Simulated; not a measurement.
**PaSi2 (AlB2 type): the equilibrium volume**

Aim: the volume at which the pressure of PaSi2 (AlB2 type) vanishes. The start comes from a prototype table, not from a measured structure.

Method: DFT PBE, scalar-relativistic, plane waves, PAW.

## (1) The system as given

Symmetry: P6/mmm, No. 191, hexagonal system. Conventional cell: a = 4.043 Å, b = 4.043 Å, c = 4.378 Å, α = 90.00°, β = 90.00°, γ = 120.00°. Pa (site symmetry 6/mmm) has 12 Si at 3.20 Å as nearest neighbours. Si (site symmetry -6m2) is surrounded by 3 Si at 2.33 Å and 6 Pa at 3.20 Å.

Coordinates:

```cif
data_structure
_symmetry_space_group_name_H-M 'P 1'
_symmetry_Int_Tables_number 1
_cell_length_a 4.0433
_cell_length_b 4.0433
_cell_length_c 4.3780
_cell_angle_alpha 90.000
_cell_angle_beta 90.000
_cell_angle_gamma 120.000
_cell_volume 61.99
loop_
_atom_site_label
_atom_site_type_symbol
_atom_site_fract_x
_atom_site_fract_y
_atom_site_fract_z
_atom_site_occupancy
Pa1 Pa 0.00000 0.00000 0.00000 1
Si1 Si 0.33333 0.66667 0.50000 1
Si2 Si 0.66667 0.33333 0.50000 1
```

The moments start at Pa 2.00 μB.

## (2) The first run (PBE, 6×6×4 mesh)

Input file input.yaml:

```yaml
crystal:
  lattice:
    - [4.0433466916, 0.0, 0.0]
    - [-2.0216733458, 3.5016409513, 0.0]
    - [0.0, 0.0, 4.3779824062]
  atoms:
    - { symbol: Pa, position: [0.0, 0.0, 0.0], spin: 2.0 }
    - { symbol: Si, position: [0.3333333333, 0.6666666667, 0.5] }
    - { symbol: Si, position: [0.6666666667, 0.3333333333, 0.5] }
basis:
  ecutwfc: 420
  ecutrho_ratio: 4
kpoints:
  mp_grid: { grid: [6, 6, 4] }
hamiltonian:
  xc: pbe
scf:
  occupations: { method: gaussian, width: 0.05 }
output:
  forces: true
  stress: true
  eigenvalues: true
  populations: true
magnetization:
  spin_polarized: true
```

Standard output, shortened:

```text
Warning: RAYON_NUM_THREADS=2 ignored (pool sized by the plan → 2); use --threads N
Pa: projections on atomic orbitals take those of the free atom [Xe 4f14 5d10] 5f2 6s2 6p6 6d1 7s2, of charge +0.00 (hamiltonian.pseudopotentials.projection_atoms); the dataset's partial waves leave at most 6.5e-5 of an orbital's norm unspanned inside its sphere
band count auto-derived: 20 (N_el = 21.0; filled up to band 11; 16 by the electrons, moments and atoms)
[...]
Pseudopotentials: kind: paw
Pseudopotential: Pa, paw, valence charge 13, recommended cutoff 420 eV (normal), Pa.paw
Pseudopotential: Si, paw, valence charge 4, recommended cutoff 420 eV (normal), Si.paw
Functional definition: PBE
[...]
Crystal: 3 atoms, lattice volume = 61.985 Å³
Basis set: ecut = 420 eV, 1203 PW (Γ), exchange–correlation on 60×60×60 points (8 copies of the dense FFT grid, shifted against one another)
Bands: 20, of which v1, the nominal top of the filled ones, is band 11 counted from 1 (10 counted from 0)
Symmetry: 24 space group operations
Space group: P6/mmm (ITA 191), of the structure as read, at distance tolerance 4.0e-5 Å
Magnetic group: BNS 191.233 (UNI 1463), of the structure as read, at distance tolerance 4.0e-5 Å
k-points: 21 of 144
[...]
Starting moments: Σ|m| = 2 μB on 1 of 3 sites
[...]
SCF iter   1: F=—  HF=-14921.010672 eV  |F-HF|=—  |Δ(HF+E_count)|=         —  Δρ=4.58e-2 (↑4.58e-2 ↓2.27e-2)  dr2=1.87e0  dr2_m=5.56e-1  M=0.542 μB ∫|m|=0.576 μB  β_m=0.30  ethr=3.10e-3  ⟨swp⟩=5.5  Hψ=4293  notcnv=0
[...]
WARN: the starting moments were not kept: the SCF closed with an absolute magnetisation of 2.4e-5 μB, where they sum to 2 μB in size (1 site). That is at most 0.1 of that sum. Measured as dr2_m measures the in/out step, that magnetisation stands 1.2e-10 eV from none, at or under the [...]
SCF converged after 13 iterations
Magnetization: -0.0000 μB (10.5000 up, 10.5000 down)
Absolute magnetization: 0.0000 μB (∫|ρ↑−ρ↓|, with the PAW one-centre terms)
Spin contamination: 0.0000 ħ² per cell (⟨S²⟩ above its minimum at these occupations)
Per-site moments (μB) at R_I (Å): [(-1.3736909153115791e-5, 1.3200794883016795), (-1.5124211511571425e-6, 0.9629512615983377), (-1.5124211511263643e-6, 0.9629512615983377)]
Free energy (F): -14920.616388 eV
[...]
E sigma→0 (E₀):  -14920.613460 eV
Entropy (-TS):   -0.005857 eV (-1.952 meV/atom)
Fermi energy:    12.918082 eV
[...]
--- Forces (eV/Å), atoms counted from 1 ---
  atom   1  Pa    -0.00000000     0.00000000     0.00000000
  atom   2  Si     0.00000000    -0.00000000    -0.00000000
  atom   3  Si    -0.00000000     0.00000000     0.00000000
[...]
--- Stress (GPa, compression-positive) ---
       -5.053316       0.000000      -0.000000
        0.000000      -5.053316      -0.000000
       -0.000000      -0.000000     -19.832392
  P = ⅓ Tr σ = -9.9797 GPa (-99.797 kbar)
--- Band table (eV; the first three rows and the last of 42) ---
  k-point 0 ↑: bands = ["-29.3050", "-5.8118", "-5.6004", "-5.6004", "0.9985", "9.7264", "9.7264", "10.3432", "10.6998", "11.2968", "12.7011", "12.7011", "13.2865", "13.2865", "13.9840", "14.3352", "14.5438", "15.4828", "15.4828", "16.0505"]
[...]
--- Löwdin populations: 3 sites ---
  site symbol       q [e]    m [muB]
     0     Pa     13.1351    -0.0000
     1     Si      3.8563    -0.0000
     2     Si      3.8563    -0.0000
  spilling = 0.007254 (of n_electrons = 21.000000)
```

Wall time 14 s (2 threads of an x86-64 CPU, shared host); peak memory 0.42 GiB.

Read off: volume 20.662 Å³/atom, pressure -9.98 GPa, no gap, no moment left.

## (3) Shape and atoms relaxed at this volume (PBE, 6×6×4 mesh)

input.yaml: that of step 2 with these lines changed.

```diff
@@ -6,3 +6,3 @@
   atoms:
-    - { symbol: Pa, position: [0.0, 0.0, 0.0], spin: 2.0 }
+    - { symbol: Pa, position: [0.0, 0.0, 0.0], spin: 0.05 }
     - { symbol: Si, position: [0.3333333333, 0.6666666667, 0.5] }
@@ -18,2 +18,3 @@
   occupations: { method: gaussian, width: 0.05 }
+  lower_state_search: "off"
 output:
@@ -25 +26,11 @@
   spin_polarized: true
+relax:
+  f_tol: 0.04
+  max_steps: 40
+  cell: { stress_tol: 0.4, fix: [volume] }
+checkpoint:
+  read: start.run
+  write: ck
+  compress: false
+  write_wavefunctions: false
+  write_every: 100000
```

It reads its starting density from start.run, saved by an earlier run on this cell.

Standard output:

```text
Warning: checkpoint.read: spin seed differs: saved f585175c40f3…, current f586ef76afa8…; the loaded state replaces the seed-built initial guess (but the starting_ns of a DFT+U solve that opens without the state's occupation matrices), so the run may converge into the producing seed's basin, or, where the symmetry group that follows from this deck's starting moments and starting_ns does not hold the saved magnetisation, lose that magnetisation at its first build. Where atoms have moved since the state was saved, this difference can also decide whether moments are moved with them. A self-consistent run of this deck without the state starts from its starting moments and, under a DFT+U term, its starting_ns
Warning: RAYON_NUM_THREADS=2 ignored (pool sized by the plan → 2); use --threads N
Pa: projections on atomic orbitals take those of the free atom [Xe 4f14 5d10] 5f2 6s2 6p6 6d1 7s2, of charge +0.00 (hamiltonian.pseudopotentials.projection_atoms); the dataset's partial waves leave at most 6.5e-5 of an orbital's norm unspanned inside its sphere
band count auto-derived: 20 (N_el = 21.0; filled up to band 11; 15 by the electrons, moments and atoms)
Engine: dft, x86_64-unknown-linux-gnu
Pseudopotentials: kind: paw
Pseudopotential: Pa, paw, valence charge 13, recommended cutoff 420 eV (normal), Pa.paw
Pseudopotential: Si, paw, valence charge 4, recommended cutoff 420 eV (normal), Si.paw
Functional definition: PBE
  parameter kappa = 0.804
  parameter beta = 0.06672455060314922
  exchange = pbe_x(kappa = kappa, mu = beta*pi^2/3)
  correlation = pbe_c(beta = beta)
Crystal: 3 atoms, lattice volume = 61.985 Å³
Basis set: ecut = 420 eV, 1203 PW (Γ), exchange–correlation on 60×60×60 points (8 copies of the dense FFT grid, shifted against one another)
Bands: 20, of which v1, the nominal top of the filled ones, is band 11 counted from 1 (10 counted from 0)
Symmetry: 24 space group operations
Space group: P6/mmm (ITA 191), of the structure as read, at distance tolerance 4.0e-5 Å
Magnetic group: BNS 191.233 (UNI 1463), of the structure as read, at distance tolerance 4.0e-5 Å
k-points: 21 of 144
Non-local potential: Pa, projectors of the file, l = 0: 3, l = 1: 2, l = 2: 2, l = 3: 3
Non-local potential: Si, projectors of the file, l = 0: 2, l = 1: 2, l = 2: 2
PAW form: soft (Blöchl's): semilocal exchange-correlation on the pseudo side does not see the compensation charge
PAW one-centre angular grid: Pa, 590 points (default); XC on 64 Gauss nodes
PAW one-centre angular grid: Si, 110 points (default); XC on 64 Gauss nodes
Initial density: read from a saved state, or passed on in memory by an earlier SCF of this step, an earlier step, the calling program or the single point that the run made first
Stability of the state it starts from, as read at its close in the collinear treatment: not read negative (Ritz values of 1 − χ₀K, real part plus size of imaginary part, from 0.42 to 0.49, by its mixing steps under the symmetry group of the SCF that read it); its run was given moments
Starting moments: Σ|m| = 0.05 μB on 1 of 3 sites; this step starts from the density that it was given
Initial wavefunctions: pseudopotential atomic-orbital guess
Functional: x = pbe(κ = 0.804, μ = 0.2195149727645171), c = pbe(β = 0.06672455060314922)
iter 1 solved again at ethr=2.79e-6 eV; its pass at ethr=3.10e-3 eV (dr2=5.87e-4 eV) is discarded
SCF iter   1: F=—  HF=-14920.616389 eV  |F-HF|=—  |Δ(HF+E_count)|=         —  Δρ=1.27e-6 (↑1.27e-6 ↓1.24e-6)  dr2=6.68e-9  dr2_m=1.38e-11  M=-0.000 μB ∫|m|=0.000 μB  β_m=0.30  ethr=2.79e-6  ⟨swp⟩=2.0  Hψ=5886  notcnv=0
eigensolver tolerance schedule: the retry pair's looser diagonalisation over-reported the residual by 87872.67 of it (diagonalisation noise at an unbounded share of the residual, at the tolerance the schedule requests for it); recorded, not acted on — ethr = c·dr2/N_el stays at c = 1.0e-1
preconditioner: auto → none  [metal: Δε(μ)=0.020 eV  Ē_g=10.273 eV  σ=0.050 eV  W_gap=0.22  n_scr=8 (ndim 8)  ℏωp=20.6 eV  f_vac=0.000  D(μ)=4.69/eV (n_scr^D=58)]
SCF iter   2: F=—  HF=-14920.616388 eV  |F-HF|=—  |Δ(HF+E_count)|=   3.73e-7  Δρ=1.56e-6 (↑1.45e-6 ↓1.56e-6)  dr2=1.25e-8  dr2_m=1.23e-11  M=-0.000 μB ∫|m|=0.000 μB  β_m=0.30  ethr=3.18e-11  ⟨swp⟩=7.1  Hψ=4169  notcnv=0
SCF iter   3: F=-14920.616388 eV  HF=-14920.616388 eV  |F-HF|=3.27e-11  |Δ(HF+E_count)|=   1.57e-9  Δρ=3.34e-7 (↑3.30e-7 ↓3.34e-7)  dr2=1.23e-10  dr2_m=1.11e-11  M=-0.000 μB ∫|m|=0.000 μB  ethr=3.18e-11  ⟨swp⟩=1.9  Hψ=2060  notcnv=0
WARN: the starting moments were not kept: the SCF closed with an absolute magnetisation of 2.1e-5 μB, where they sum to 0.05 μB in size (1 site). That is at most 0.1 of that sum. Measured as dr2_m measures the in/out step, that magnetisation stands 1.0e-10 eV from none, at or under the dr2_threshold of 1.0e-7 eV: it is no larger than a step whose dr2_m would equal this threshold. The system may hold no moment; this SCF shows only that its start led to no more than that. This SCF took its magnetisation from a saved state (the deck's checkpoint.read, a session's seed or a resume), or from the single point or search that the run made first, and not from the starting moments. Where the run's atoms have moved since that state, how it is taken is a key of its own (checkpoint.density_extrapolation: follow_atoms, where typed, takes the whole of its magnetisation to them with its atoms, but for some exceptions; the density_extrapolation keyword of a session's seed is the same key). To be rid of a resumed run's state, run its deck in a fresh run directory. To be rid of the state of a single point that the run made first, give starting moments in the input or, where a deck that gives them still makes one, type scf.lower_state_search: off. To try another start, run it without that state.
SCF 1 converged in 3 iterations: F = -14920.616388 eV  dr2 = 1.23e-10
relax step   1: F+E_penalty+E_count = -14920.61638823 eV  Δ(F+E_penalty+E_count) = +0.000e0 eV  max|allowed force component| = 2.961e-16 eV/Å  Δτ_max = 0.0000 Å  P = -9.980 GPa  Ω = 61.985 Å³  fix = [volume]  reactions: volume -9.980 GPa  (3 SCF iters, dr2 threshold 1.00e-7 eV, accepted)
[... 16 lines left out ...]
relax step   2: F+E_penalty+E_count = -14920.81352089 eV  Δ(F+E_penalty+E_count) = -1.971e-1 eV  max|allowed force component| = 3.331e-16 eV/Å  Δτ_max = 0.0000 Å  P = -10.873 GPa  Ω = 61.985 Å³  energy of the carried Pulay correction = +8.230e-5 eV  fix = [volume]  reactions: volume -10.873 GPa  (8 SCF iters, dr2 threshold 3.00e-7 eV, accepted)
[... 15 lines left out ...]
relax step   3: F+E_penalty+E_count = -14920.84285379 eV  Δ(F+E_penalty+E_count) = -2.933e-2 eV  max|allowed force component| = 1.180e-16 eV/Å  Δτ_max = 0.0000 Å  P = -11.098 GPa  Ω = 61.985 Å³  energy of the carried Pulay correction = +1.344e-4 eV  fix = [volume]  reactions: volume -11.098 GPa  (8 SCF iters, dr2 threshold 3.00e-7 eV, accepted)
[... 12 lines left out ...]
relax step   4: F+E_penalty+E_count = -14920.84378212 eV  Δ(F+E_penalty+E_count) = -9.283e-4 eV  max|allowed force component| = 3.562e-16 eV/Å  Δτ_max = 0.0000 Å  P = -11.081 GPa  Ω = 61.985 Å³  energy of the carried Pulay correction = +1.265e-4 eV  fix = [volume]  reactions: volume -11.081 GPa  (6 SCF iters, dr2 threshold 3.00e-7 eV, accepted)
[... 10 lines left out ...]
relax step   5: F+E_penalty+E_count = -14920.84408511 eV  Δ(F+E_penalty+E_count) = -3.030e-4 eV  max|allowed force component| = 3.562e-16 eV/Å  Δτ_max = 0.0000 Å  P = -11.074 GPa  Ω = 61.985 Å³  fix = [volume]  reactions: volume -11.074 GPa  stress off target by 3.39e-2 GPa on what of the cell is left free  SCF on the basis re-selected at this cell (its energy is not comparable with the rows above)  (4 SCF iters)
basis re-selected at this cell: Δ(F+E_penalty+E_count) = -3.030e-4 eV, ΔP = +0.008 GPa vs the last step (what re-selecting the basis moved, of the pressure what is left beyond the Pulay correction that the steps carried, after the strain that the cell walked since its last selection, with what the two solves' SCF thresholds leave and, on support functions, any second-order correction that the steps lacked; it is no measure of the basis error at this ecutwfc). This SCF's stress stands 3.39e-2 GPa from its target on what of the cell is left free (relax.cell.stress_tol is 4.00e-1 GPa) and its largest allowed force component is 3.56e-16 eV/Å (relax.f_tol is 4.00e-2 eV/Å): within both
SCF converged after 4 iterations
Magnetization: 0.0000 μB (10.5000 up, 10.5000 down)
Absolute magnetization: 0.0000 μB (∫|ρ↑−ρ↓|, with the PAW one-centre terms)
Spin contamination: 0.0000 ħ² per cell (⟨S²⟩ above its minimum at these occupations)
Per-site moments (μB) at R_I (Å): [(5.908801108241888e-7, 1.304045039237173), (-6.117015325486228e-8, 1.0006549145287877), (-6.117015324888786e-8, 1.0006549145287877)]
Free energy (F): -14920.844085 eV
Harris-Foulkes:  -14920.844085 eV  (|F-HF|=3.66e-9)
Internal energy: -14920.842804 eV  (E = F + TS)
E sigma→0 (E₀):  -14920.843444 eV
Entropy (-TS):   -0.001281 eV (-0.427 meV/atom)
Fermi energy:    12.778800 eV
--- Per-component energies (eV) ---
  E_band       = 19.673408
  E_kinetic    = 325.454213
  E_local      = -475.720016  (includes V_loc(G=0)·N_el)
  E_nonlocal   = 242.123632
  E_hartree    = 152.887346
  E_xc         = -344.245207
  E_vxc        = -270.262605  (∫ρ·V_xc dr)
  E_paw        = -13487.013221  (= ΣΔE_a)
  E_vpaw       = -107.695934  (= ΣTr[D̂ρ^β])
  E_aug_tail   = 0.000016  (compensation charges beyond the density's cutoff)
  E_ewald      = -1334.329568
  E_smearing   = -0.001281  (= −TS)
  E_closure    = -0.000000  (closes the sum)
  Σ components = -14920.844085   (vs F -14920.844085, Δ=0.00e0)
--- Forces (eV/Å), atoms counted from 1 ---
  atom   1  Pa     0.00000000    -0.00000000     0.00000000
  atom   2  Si     0.00000000     0.00000000    -0.00000000
  atom   3  Si     0.00000000    -0.00000000     0.00000000
  max |Σ_I F_I| component: 5.55e-17 eV/Å
--- Stress (GPa, compression-positive) ---
      -11.056646      -0.000000      -0.000000
       -0.000000     -11.056646      -0.000000
       -0.000000      -0.000000     -11.107556
  P = ⅓ Tr σ = -11.0736 GPa (-110.736 kbar)
--- Band table (eV; the first three rows and the last of 42) ---
  k-point 0 ↑: bands = ["-29.3656", "-5.7564", "-5.7564", "-5.7027", "1.2995", "9.3591", "9.3591", "10.4941", "10.9052", "10.9843", "12.5236", "12.5236", "13.2526", "13.2526", "13.8167", "14.3768", "14.6411", "15.5051", "15.5051", "16.0857"]
  k-point 1 ↑: bands = ["-29.3595", "-6.0031", "-5.7309", "-5.7309", "2.0434", "8.5828", "9.6375", "9.6375", "10.9387", "11.9598", "11.9598", "12.4895", "13.1709", "13.1709", "13.6936", "13.8200", "14.0696", "14.0696", "15.0403", "15.3956"]
  k-point 2 ↑: bands = ["-29.3533", "-6.2712", "-5.7050", "-5.7050", "2.9723", "7.0546", "10.0005", "10.0005", "11.3961", "11.3961", "12.0739", "12.2728", "12.9763", "12.9763", "13.1332", "13.8033", "13.8033", "13.8233", "14.4678", "14.4678"]
  k-point 20 ↓: bands = ["-29.3378", "-6.0487", "-5.9984", "-5.9984", "4.0930", "4.0930", "9.0527", "10.3980", "10.3980", "12.7876", "13.0731", "13.0731", "13.3802", "13.6156", "13.6615", "13.6615", "15.2182", "15.9435", "15.9435", "17.7184"]
--- Relaxed structure (4 steps of the walk, 4 accepted, 1 SCFs on fresh bases) ---
  F+E_penalty+E_count = -14920.84408511 eV   max|allowed force component| = 3.562e-16 eV/Å   (the final SCF, on the basis selected at the relaxed cell)
  cell:  # Å, volume = 61.9850 Å³
    - [4.201660976502673, -3.148274420190633e-33, 4.000932075658929e-33]
    - [-2.1008304882513364, 3.6387451437410463, 1.6632490220674714e-33]
    - [4.332057469090805e-33, 4.5806181435468355e-33, 4.054282059155796]
  atoms:
    - { symbol: Pa, position: [6.519783225633386e-35, -1.1305716525173463e-34, 6.854027487418978e-36] }
    - { symbol: Si, position: [0.3333333333333333, 0.6666666666666666, 0.49999999999999994] }
    - { symbol: Si, position: [0.6666666666666666, 0.3333333333333333, 0.49999999999999994] }
--- Löwdin populations: 3 sites ---
  site symbol       q [e]    m [muB]
     0     Pa     13.1867     0.0000
     1     Si      3.8360    -0.0000
     2     Si      3.8360    -0.0000
  spilling = 0.006726 (of n_electrons = 21.000000)
```

Wall time 30 s (2 threads of an x86-64 CPU, shared host); peak memory 0.4 GiB.

The steps of the relaxation:

```tsv
step	energy from step 1 (meV/atom)	largest force component (eV/Å)	pressure (GPa)	volume (Å³/atom)
1	0.0	0.000	-9.98	20.662
2	-65.7	0.000	-10.87	20.662
3	-75.5	0.000	-11.10	20.662
4	-75.8	0.000	-11.08	20.662
5	-75.9	0.000	-11.07	20.662
```

Step 1 is the start. Step 5 repeats the geometry before it on a plane-wave basis chosen anew for the final cell, which shifts the energy by -0.1 meV/atom.

This gives: volume 20.662 Å³/atom, pressure -11.07 GPa, no gap, no moment left.

## (4) Next volume: 19.629 Å³/atom, shape and atoms relaxed (PBE, 6×6×4 mesh)

input.yaml: that of step 3 with these lines changed.

```diff
@@ -2,5 +2,5 @@
   lattice:
-    - [4.0433466916, 0.0, 0.0]
-    - [-2.0216733458, 3.5016409513, 0.0]
-    - [0.0, 0.0, 4.3779824062]
+    - [4.1304326234, 0.0, 0.0]
+    - [-2.0652163117, 3.5770595805, 0.0]
+    - [0.0, 0.0, 3.9855521364]
   atoms:
@@ -18,3 +18,2 @@
   occupations: { method: gaussian, width: 0.05 }
-  lower_state_search: "off"
 output:
@@ -30,7 +29 @@
   cell: { stress_tol: 0.4, fix: [volume] }
-checkpoint:
-  read: start.run
-  write: ck
-  compress: false
-  write_wavefunctions: false
-  write_every: 100000
```

Standard output, shortened:

```text
Warning: where an SCF of this run starts from atoms to list the orders of its open shells, Pa (site 0, from 0) starts with 1.24 μB on its 5f shell, in the place of the 0.05 μB that the deck gives it: an open f shell starts with all that it can hold by Hund's first rule. To start from [...]
Warning: RAYON_NUM_THREADS=2 ignored (pool sized by the plan → 2); use --threads N
Pa: projections on atomic orbitals take those of the free atom [Xe 4f14 5d10] 5f2 6s2 6p6 6d1 7s2, of charge +0.00 (hamiltonian.pseudopotentials.projection_atoms); the dataset's partial waves leave at most 6.5e-5 of an orbital's norm unspanned inside its sphere
band count auto-derived: 20 (N_el = 21.0; filled up to band 11; 15 by the electrons, moments and atoms)
[...]
Pseudopotentials: kind: paw
Pseudopotential: Pa, paw, valence charge 13, recommended cutoff 420 eV (normal), Pa.paw
Pseudopotential: Si, paw, valence charge 4, recommended cutoff 420 eV (normal), Si.paw
Functional definition: PBE
[...]
Crystal: 3 atoms, lattice volume = 58.886 Å³
Basis set: ecut = 420 eV, 1141 PW (Γ), exchange–correlation on 60×60×54 points (8 copies of the dense FFT grid, shifted against one another)
[...]
WARN: the starting moments were not kept: the SCF closed with an absolute magnetisation of 4.1e-6 μB, where they sum to 0.05 μB in size (1 site). That is at most 0.1 of that sum. Measured as dr2_m measures the in/out step, that magnetisation stands 1.9e-12 eV from none, at or under the [...]
  atom   3  Si    -0.00000000    -0.00000000     0.00000000
[...]
--- Stress (GPa, compression-positive) ---
       -6.267103       0.000000       0.000000
        0.000000      -6.267103       0.000000
        0.000000       0.000000      -6.600904
  P = ⅓ Tr σ = -6.3784 GPa (-63.784 kbar)
--- Band table (eV; the first three rows and the last of 42) ---
  k-point 0 ↑: bands = ["-28.4792", "-4.8754", "-4.8754", "-4.8461", "1.7993", "9.9792", "9.9792", "11.3478", "11.5864", "11.6617", "13.2847", "13.2847", "14.0725", "14.0725", "14.7308", "15.4488", "15.6238", "16.3884", "16.3884", "17.1031"]
[...]
--- Relaxed structure (1 steps of the walk, 1 accepted, 1 SCFs on fresh bases) ---
  F+E_penalty+E_count = -14921.01533488 eV   max|allowed force component| = 1.295e-16 eV/Å   (the final SCF, on the basis selected at the relaxed cell)
  cell:  # Å, volume = 58.8858 Å³
    - [4.130432623409004, 0.0, 0.0]
    - [-2.065216311704502, 3.5770595804922016, 0.0]
    - [0.0, 0.0, 3.9855521364]
  atoms:
    - { symbol: Pa, position: [0.0, 0.0, 0.0] }
    - { symbol: Si, position: [0.3333333333333333, 0.6666666666666666, 0.5] }
    - { symbol: Si, position: [0.6666666666666666, 0.3333333333333333, 0.5] }
--- Löwdin populations: 3 sites ---
  site symbol       q [e]    m [muB]
     0     Pa     13.2614    -0.0000
     1     Si      3.7960     0.0000
     2     Si      3.7960     0.0000
  spilling = 0.006976 (of n_electrons = 21.000000)
```

Wall time 19 s (2 threads of an x86-64 CPU, shared host); peak memory 0.4 GiB.

Relaxation path:

```tsv
step	energy from step 1 (meV/atom)	largest force component (eV/Å)	pressure (GPa)	volume (Å³/atom)
1	0.0	0.000	-6.38	19.629
2	0.0	0.000	-6.38	19.629
```

Step 1 is the start. Step 2 repeats the geometry before it on a plane-wave basis chosen anew for the final cell, which leaves the energy as it was. The run keeps the 24 symmetry operations that it found, so it can't reach a distortion that breaks them.

Read off: volume 19.629 Å³/atom, pressure -6.38 GPa, no gap, no moment left.

(Continued in part 2 of 2.)
